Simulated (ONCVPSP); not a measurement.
# Oxygen: generating and testing an ONCV potential

Task: generate the file, and judge it by its errors in other configurations, its logarithmic derivatives, its ghosts and its cutoff.

The numbers are computed with ONCVPSP 4.0.1.1 (patched build) (PBE, scalar-relativistic, spin-unpolarised reference atom).

## 1. Starting point

Typed settings, in words:

```json
{
 "element": "oxygen (O, Z = 8)",
 "type": "optimised norm-conserving Vanderbilt (ONCV)",
 "frozen core": "[He]",
 "valence charge": "6",
 "reference configuration": "2s2 2p4",
 "partial waves": "2s: rc 0.70 bohr, ncon 4, nbas 9, qcut 8.8 1/bohr, 2 projectors, debl 0.3 Ha; 2p: rc 1.45 bohr, ncon 5, nbas 8, qcut 11.5 1/bohr, 3 projectors, debl 2.1 Ha; d scattering state at 0.29 Ha: rc 1.35 bohr, ncon 5, nbas 9, qcut 8.5 1/bohr, 3 projectors, debl 0.8 Ha",
 "local potential": "polynomial inside 0.50 bohr (lpopt 5, dvloc0 2 Ha)",
 "core correction": "Teter function, fcfact 3.5, rcfact 1.05"
}
```

An earlier all-electron run gives the scale for the radii.

All-electron outer shells of the reference configuration (PBE, scalar-relativistic, ld1.x):

```csv
shell,level (eV),outermost node (bohr),outermost maximum (bohr)
1s,-514.70,–,0.13
2s,-23.96,0.28,0.87
2p,-9.03,–,0.82
```

## 2. Generating the potential

Contents of O.dat:

```
# ATOM AND REFERENCE CONFIGURATION
# atsym  z   nc   nv     iexc    psfile
  O 8.00    1    2        4      upf
#
#   n    l    f
    1    0    2.00
    2    0    2.00
    2    1    4.00
#
# PSEUDOPOTENTIAL AND OPTIMIZATION
# lmax
    2
#
#   l,   rc,      ep,       ncon, nbas, qcut
    0    0.70    0.00    4    9    8.80
    1    1.45    0.00    5    8   11.50
    2    1.35    0.29    5    9    8.50
#
# LOCAL POTENTIAL
# lloc, lpopt,  rc(5),   dvloc0
    4    5    0.50    2.00
#
# VANDERBILT-KLEINMAN-BYLANDER PROJECTORs
# l, nproj, debl
    0    2    0.30
    1    3    2.10
    2    3    0.80
#
# MODEL CORE CHARGE
# icmod, fcfact, rcfact
    3    3.50    1.05
#
# LOG DERIVATIVE ANALYSIS
# epsh1, epsh2, depsh
   -2.00    5.00    0.02
#
# OUTPUT GRID
# rlmax, drl
    6.00    0.01
#
# TEST CONFIGURATIONS
# ncnf
    4
# nvcnf
#   n    l    f
    2
    2    0    2.00
    2    1    3.00
#
    2
    2    0    2.00
    2    1    2.00
#
    2
    2    0    2.00
    2    1    1.00
#
    2
    2    0    2.00
    2    1    0.00
#
```

Launch:

```
$ oncvpsp.x < O.dat > O.out
```

The output, O.out (without the consistency checks and plot data):

```text
ONCVPSP  (Optimized Norm-Conservinng Vanderbilt PSeudopotential)
scalar-relativistic version 4.0.1.1, modified

#   n    l    f        energy (Ha)
    1    0    2.00    -1.8914769E+01
    2    0    2.00    -8.8057190E-01
    2    1    4.00    -3.3186936E-01

Reference configufation results
  iterations    20
  all-electron total energy (Ha)   -7.50018258D+01

Begin loop to  construct optimized pseudo wave functions
and semi-local pseudopoentials for all angular momenta

WARNING wellstate: negative energy specified for n= 3 l=  0
WARNING scattering state with energy  0.25000000
WARNING will be used for the first projector

   Wellstate for l =  0  n =  3
     eigenvalue =   0.2500
     asymptotic potential =   0.7500
     half-point radius =  4.9226

Calculating optimized projector #   1

 for l=   0

    Fraction of norm inside rc  0.186415
    Optimizing pswf for qcut=   8.79 a_B^-1,  ecut=  38.64 Ha
    Residual kinetic energy error=  1.45D-03 Ha

    Energy error per electron        Cutoff
         Ha          eV             Ha
         0.01000     0.27211       28.25
         0.00100     0.02721       41.40
         0.00010     0.00272      147.89
         0.00001     0.00027      415.13

Calculating optimized projector #   2

 for l=   0

    Fraction of norm inside rc  0.026540
    Optimizing pswf for qcut=   8.79 a_B^-1,  ecut=  38.64 Ha
    Residual kinetic energy error=  3.51D-04 Ha

    Energy error per electron        Cutoff
         Ha          eV             Ha
         0.01000     0.27211       15.65
         0.00100     0.02721       31.43
         0.00010     0.00272      126.40
         0.00001     0.00027      569.60

   Wellstate for l =  1  n =  4
     eigenvalue =   1.7681
     asymptotic potential =   2.2681
     half-point radius =  3.7118

   Wellstate for l =  1  n =  5
     eigenvalue =   3.8681
     asymptotic potential =   4.3681
     half-point radius =  3.3868

Calculating optimized projector #   1

 for l=   1

    Fraction of norm inside rc  0.686051
    Optimizing pswf for qcut=  11.50 a_B^-1,  ecut=  66.14 Ha
    Residual kinetic energy error=  3.22D-08 Ha

    Energy error per electron        Cutoff
         Ha          eV             Ha
         0.01000     0.27211       29.51
         0.00100     0.02721       39.29
         0.00010     0.00272       47.45
         0.00001     0.00027       54.22

Calculating optimized projector #   2

 for l=   1

    Fraction of norm inside rc  0.093040
    Optimizing pswf for qcut=  11.50 a_B^-1,  ecut=  66.14 Ha
    Residual kinetic energy error=  4.20D-07 Ha

    Energy error per electron        Cutoff
         Ha          eV             Ha
         0.01000     0.27211       28.62
         0.00100     0.02721       40.11
         0.00010     0.00272       49.69
         0.00001     0.00027       57.33

Calculating optimized projector #   3

 for l=   1

    Fraction of norm inside rc  0.105492
    Optimizing pswf for qcut=  11.50 a_B^-1,  ecut=  66.14 Ha
    Residual kinetic energy error=  3.06D-06 Ha

    Energy error per electron        Cutoff
         Ha          eV             Ha
         0.01000     0.27211       32.71
         0.00100     0.02721       44.98
         0.00010     0.00272       54.78
         0.00001     0.00027       62.40

   Wellstate for l =  2  n =  3
     eigenvalue =   0.2900
     asymptotic potential =   0.7900
     half-point radius =  7.7188

   Wellstate for l =  2  n =  4
     eigenvalue =   1.0900
     asymptotic potential =   1.5900
     half-point radius =  5.1422

   Wellstate for l =  2  n =  5
     eigenvalue =   1.8900
     asymptotic potential =   2.3900
     half-point radius =  5.0712

Calculating optimized projector #   1

 for l=   2

    Fraction of norm inside rc  0.003386
    Optimizing pswf for qcut=   8.49 a_B^-1,  ecut=  36.01 Ha
    Residual kinetic energy error=  1.32D-07 Ha

    Energy error per electron        Cutoff
         Ha          eV             Ha
         0.01000     0.27211        1.02
         0.00100     0.02721        4.07
         0.00010     0.00272       11.38
         0.00001     0.00027       20.88

Calculating optimized projector #   2

 for l=   2

    Fraction of norm inside rc  0.043869
    Optimizing pswf for qcut=   8.49 a_B^-1,  ecut=  36.01 Ha
    Residual kinetic energy error=  3.01D-06 Ha

    Energy error per electron        Cutoff
         Ha          eV             Ha
         0.01000     0.27211        6.12
         0.00100     0.02721       14.62
         0.00010     0.00272       24.23
         0.00001     0.00027       32.30

Calculating optimized projector #   3

 for l=   2

    Fraction of norm inside rc  0.071927
    Optimizing pswf for qcut=   8.49 a_B^-1,  ecut=  36.01 Ha
    Residual kinetic energy error=  1.07D-05 Ha

    Energy error per electron        Cutoff
         Ha          eV             Ha
         0.01000     0.27211        9.49
         0.00100     0.02721       19.02
         0.00010     0.00272       28.49
         0.00001     0.00027       36.44

Construct Vanderbilt / Kleinmman-Bylander projectors

B matrix Hermiticity error, ll=   0
   1   2    3.8676E-05

  Orthonormal projector coefficients  7.9401E+01  1.0132E+01

B matrix Hermiticity error, ll=   1
   1   2   -8.6676E-05
   1   3    1.1562E-04
   2   3    6.1249E-05

  Orthonormal projector coefficients -2.4904E+00 -1.8298E+00  1.8191E+00

B matrix Hermiticity error, ll=   2
   1   2    9.6230E-07
   1   3   -2.9849E-06
   2   3    6.3962E-06

  Orthonormal projector coefficients -1.6705E+03 -7.4250E+00 -1.4068E+00

Model core correction analysis
  based on d2Exc/dn_idn_j

d2excae - all-electron derivatives

   -5.340139D-02   -4.550065D-02
   -4.550282D-02   -4.343596D-02

d2excps - pseudofunction derivatives with no core correction

   -5.189856D-02   -4.741184D-02
   -4.741281D-02   -4.544941D-02

rms 2nd derivative error    1.844802E-03

rmatch, rhocmatch    0.3828   10.7404

Teter function model core charge with specified parameters

d2excps - pseudofunction derivatives with core correction

   -5.196883D-02   -4.755578D-02
   -4.755678D-02   -4.583557D-02

rms 2nd derivative error    2.015726E-03

Pseudoatom total energy  -15.739283

Diagnostic tests using Vanderbilt-Kleinman-Bylander pseudopotentials
  1 or more projectors used as specified by nproj input data

   l    rcore       rmatch      e in        delta e   norm test  slope test

   0   0.7004018   0.7216675  -0.8805719  -0.0000093   1.0000496   1.0000218
   0   0.7004018   0.7216675   0.2500000   0.0000478   1.0002339   1.0002339

   1   1.4531180   1.4972378  -0.3318694   0.0000025   1.0000501   1.0000729
   1   1.4531180   1.4972378   1.7681306   0.0000164   1.0001267   1.0001267
   1   1.4531180   1.4972378   3.8681306   0.0001151   1.0001598   1.0001598

   2   1.3524621   1.3935258   0.2900000   0.0000069   1.0000388   1.0000388
   2   1.3524621   1.3935258   1.0900000   0.0000125   1.0000588   1.0000588
   2   1.3524621   1.3935258   1.8900000   0.0000161   1.0000878   1.0000878

 Testing for bound ghosts
   n   l    E NL Schr. Eq   E Basis Diag.   E Cutoff

   1   0       -0.880581       -0.697712    705.88

   2   1       -0.331867       -0.327190    186.89

       2                    -1532.141585    300.99  WARNING - GHOST(-)

 Testing for highly-localized positive-energy ghosts
       l    <radius>/rc     E Basis Diag.   E Cutoff

Test configuration 0

   n   l     f        eae           eps        diff
   1   0  2.0000  -18.91476935
   2   0  2.0000   -0.88057190   -0.88058124   -9.33D-06
   2   1  4.0000   -0.33186936   -0.33186690    2.45D-06

    Total energies and differences
      AE_ref= -7.50018258D+01  AE_tst= -7.50018258D+01  dif=  0.00D+00
      PS_ref= -1.57392827D+01  PS_tst= -1.57392827D+01  dif=  8.88D-15
      PSP excitation error= -8.88D-15

Test configuration 1

   n   l     f        eae           eps        diff
   1   0  2.0000  -19.60819054
   2   0  2.0000   -1.45761465   -1.45772885   -1.14D-04
   2   1  3.0000   -0.89851879   -0.89728962    1.23D-03

    Total energies and differences
      AE_ref= -7.50018258D+01  AE_tst= -7.43980121D+01  dif=  6.04D-01
      PS_ref= -1.57392827D+01  PS_tst= -1.51358649D+01  dif=  6.03D-01
      PSP excitation error=  3.96D-04

Test configuration 2

   n   l     f        eae           eps        diff
   1   0  2.0000  -20.49678569
   2   0  2.0000   -2.14418580   -2.14273721    1.45D-03
   2   1  2.0000   -1.58911092   -1.58269500    6.42D-03

    Total energies and differences
      AE_ref= -7.50018258D+01  AE_tst= -7.31637494D+01  dif=  1.84D+00
      PS_ref= -1.57392827D+01  PS_tst= -1.39048882D+01  dif=  1.83D+00
      PSP excitation error=  3.68D-03

Test configuration 3

   n   l     f        eae           eps        diff
   1   0  2.0000  -21.56493167
   2   0  2.0000   -2.92121457   -2.91360753    7.61D-03
   2   1  1.0000   -2.38713604   -2.36655859    2.06D-02

    Total energies and differences
      AE_ref= -7.50018258D+01  AE_tst= -7.11841145D+01  dif=  3.82D+00
      PS_ref= -1.57392827D+01  PS_tst= -1.19376386D+01  dif=  3.80D+00
      PSP excitation error=  1.61D-02

Test configuration 4

   n   l     f        eae           eps        diff
   1   0  2.0000  -22.80204874
   2   0  2.0000   -3.77503404   -3.75030405    2.47D-02

    Total energies and differences
      AE_ref= -7.50018258D+01  AE_tst= -6.83579341D+01  dif=  6.64D+00
      PS_ref= -1.57392827D+01  PS_tst= -9.14632001D+00  dif=  6.59D+00
      PSP excitation error=  5.09D-02
```

It took 7.1 s on 1 thread of Neoverse-N1, shared host.

The projector energies used in the s channel were -0.881, 0.250 Ha; the program set a typed value aside.

Partial waves on a coarse radial grid (AE all-electron, PS pseudo):

```tsv
r (bohr)	2s AE	2s PS
0.072	-0.3948	0.0587
0.145	-0.3794	0.1275
0.217	-0.1937	0.2090
0.290	0.0470	0.3091
0.362	0.2797	0.4229
0.435	0.4852	0.5453
0.507	0.6498	0.6662
0.580	0.7766	0.7786
0.652	0.8653	0.8653
0.725	0.9230	0.9230
0.798	0.9539	0.9538
0.870	0.9630	0.9630
0.942	0.9557	0.9556
1.015	0.9354	0.9354
1.088	0.9057	0.9057
1.160	0.8699	0.8698
1.232	0.8296	0.8296
1.305	0.7861	0.7861
1.378	0.7412	0.7412
1.450	0.6966	0.6966
1.522	0.6524	0.6524
1.595	0.6087	0.6086
1.668	0.5664	0.5663
1.740	0.5264	0.5263
1.812	0.4883	0.4882
1.885	0.4517	0.4517
```

Densities times 4π (e/bohr³); a dash where the program caps the true core:

```tsv
r (bohr)	pseudo valence	true core	model core
0.072	1.893	–	33.95
0.217	5.984	–	14.54
0.362	10.32	14.6	2.235
0.507	11.76	1.767	0.05919
0.652	10.33	0.2242	0.0007141
0.798	7.656	0.02877	1.528e-06
0.942	5.291	0.003898	1.358e-05
1.088	3.556	0.000524	3.738e-06
1.232	2.39	7.364e-05	0
1.378	1.593	1.017e-05	0
1.522	1.068	1.489e-06	0
1.668	0.7139	2e-07	0
1.812	0.4823	0	0
```

## 3. Transferability, from the output's test configurations

Energies count from the reference configuration 2s2 2p4; the error is all-electron less pseudo.

```tsv
valence configuration	charge	ΔE all-electron (eV)	error AE − PS (meV)
2s2 2p3	+1	16.431	+11
2s2 2p2	+2	50.017	+100
2s2 2p1	+3	103.886	+438
2s2 2p0	+4	180.789	+1385
```

## 4. Scattering by logarithmic derivatives

Taken from the files of the generation run. The phase is arctan(r·R′/R) of the radial function R, unwrapped, with energies in Ha. A pole is an energy at which the radial function vanishes at the test radius. The pseudo phase is shifted by a multiple of π to meet the all-electron one at the reference energy. Levels narrower than the energy grid can be missing from the poles. The last column is the largest difference on the grid between −0.5 and +0.5 Ha.

| channel | radius (bohr) | reference (Ha) | poles AE | poles PS | window around the reference with phases within 0.05 rad (Ha) | largest difference near zero (rad) |
| --- | --- | --- | --- | --- | --- | --- |
| s | 0.71 | -0.88 | none | none | the whole range | 0.000 |
| p | 1.47 | -0.33 | 0.53 | 0.53 | the whole range | 0.000 |
| d | 1.37 | 0.29 | none | none | the whole range | 0.000 |

Phases (rad) along the scan:

```tsv
E (Ha)	d AE	d PS	s AE	s PS
-1.98	1.164	1.164	-0.129	-0.129
-1.62	1.131	1.131	-0.234	-0.234
-1.26	1.091	1.091	-0.338	-0.338
-0.90	1.041	1.041	-0.437	-0.437
-0.54	0.977	0.977	-0.531	-0.531
-0.18	0.891	0.891	-0.619	-0.619
0.18	0.775	0.775	-0.700	-0.700
0.54	0.611	0.611	-0.774	-0.774
0.90	0.377	0.377	-0.841	-0.841
1.26	0.063	0.063	-0.902	-0.902
1.62	-0.297	-0.297	-0.957	-0.957
1.98	-0.625	-0.625	-1.006	-1.006
2.34	-0.875	-0.875	-1.051	-1.051
2.70	-1.052	-1.052	-1.092	-1.092
3.06	-1.178	-1.178	-1.129	-1.129
3.42	-1.271	-1.271	-1.162	-1.163
3.78	-1.342	-1.342	-1.193	-1.194
4.14	-1.398	-1.398	-1.221	-1.222
4.50	-1.445	-1.445	-1.247	-1.248
4.86	-1.484	-1.484	-1.271	-1.272
```

## 5. Convergence and ghost test

Read off the output, the cutoffs (Ha) at which the residual kinetic energy of the hardest occupied pseudo-wave falls to 1 and 0.1 mHa per electron: 41 Ha and 148 Ha.

The program's own ghost test: GHOST(-) flagged for d at -41691.7 eV; no localised positive-energy state flagged.

Cutoff (Ha) at which the first wave of each channel reaches a given error (Ha per electron):

```tsv
error	s	p	d
1.0e-02	28.2	29.5	1.0
3.2e-03	34.3	34.5	2.0
1.0e-03	41.4	39.3	4.1
3.2e-04	74.7	43.7	7.2
1.0e-04	147.9	47.4	11.4
3.2e-05	271.8	51.0	16.1
1.0e-05	415.1	54.2	20.9
```

## 6. Results

| quantity | value |
| --- | --- |
| cutoffs for 1 and 0.1 mHa per electron, occupied waves | 41 Ha and 148 Ha |
| bound ghosts | d at -41691.70 eV |
| GHOST(+) flags | none at low energy |
| largest test error (AE − PS) | +1385 meV, for 2s2 2p0 |
| largest phase difference near zero energy, channels read | 0.000 rad |
| rms error of d²Exc/dn², without and with the model core | 1.84 and 2.02 mHa |
| projector energies reset by the program | s: -0.881, 0.250 Ha |

It has a bound ghost (d), a state that the atom doesn't have, and that rules the file out. By total energies transferability is poor: the largest error is 1385 meV on 180.8 eV, for 2s2 2p0. That test lies far up in energy; among those under 40 eV, nearer to bonding, the largest error is 11 meV. The potential is hard: the looser tolerance needs 41 Ha. The tighter tolerance needs 148 Ha, and converged work needs a cutoff nearer that. Near zero energy the phases of the channels with partial waves agree within 0.001 rad.
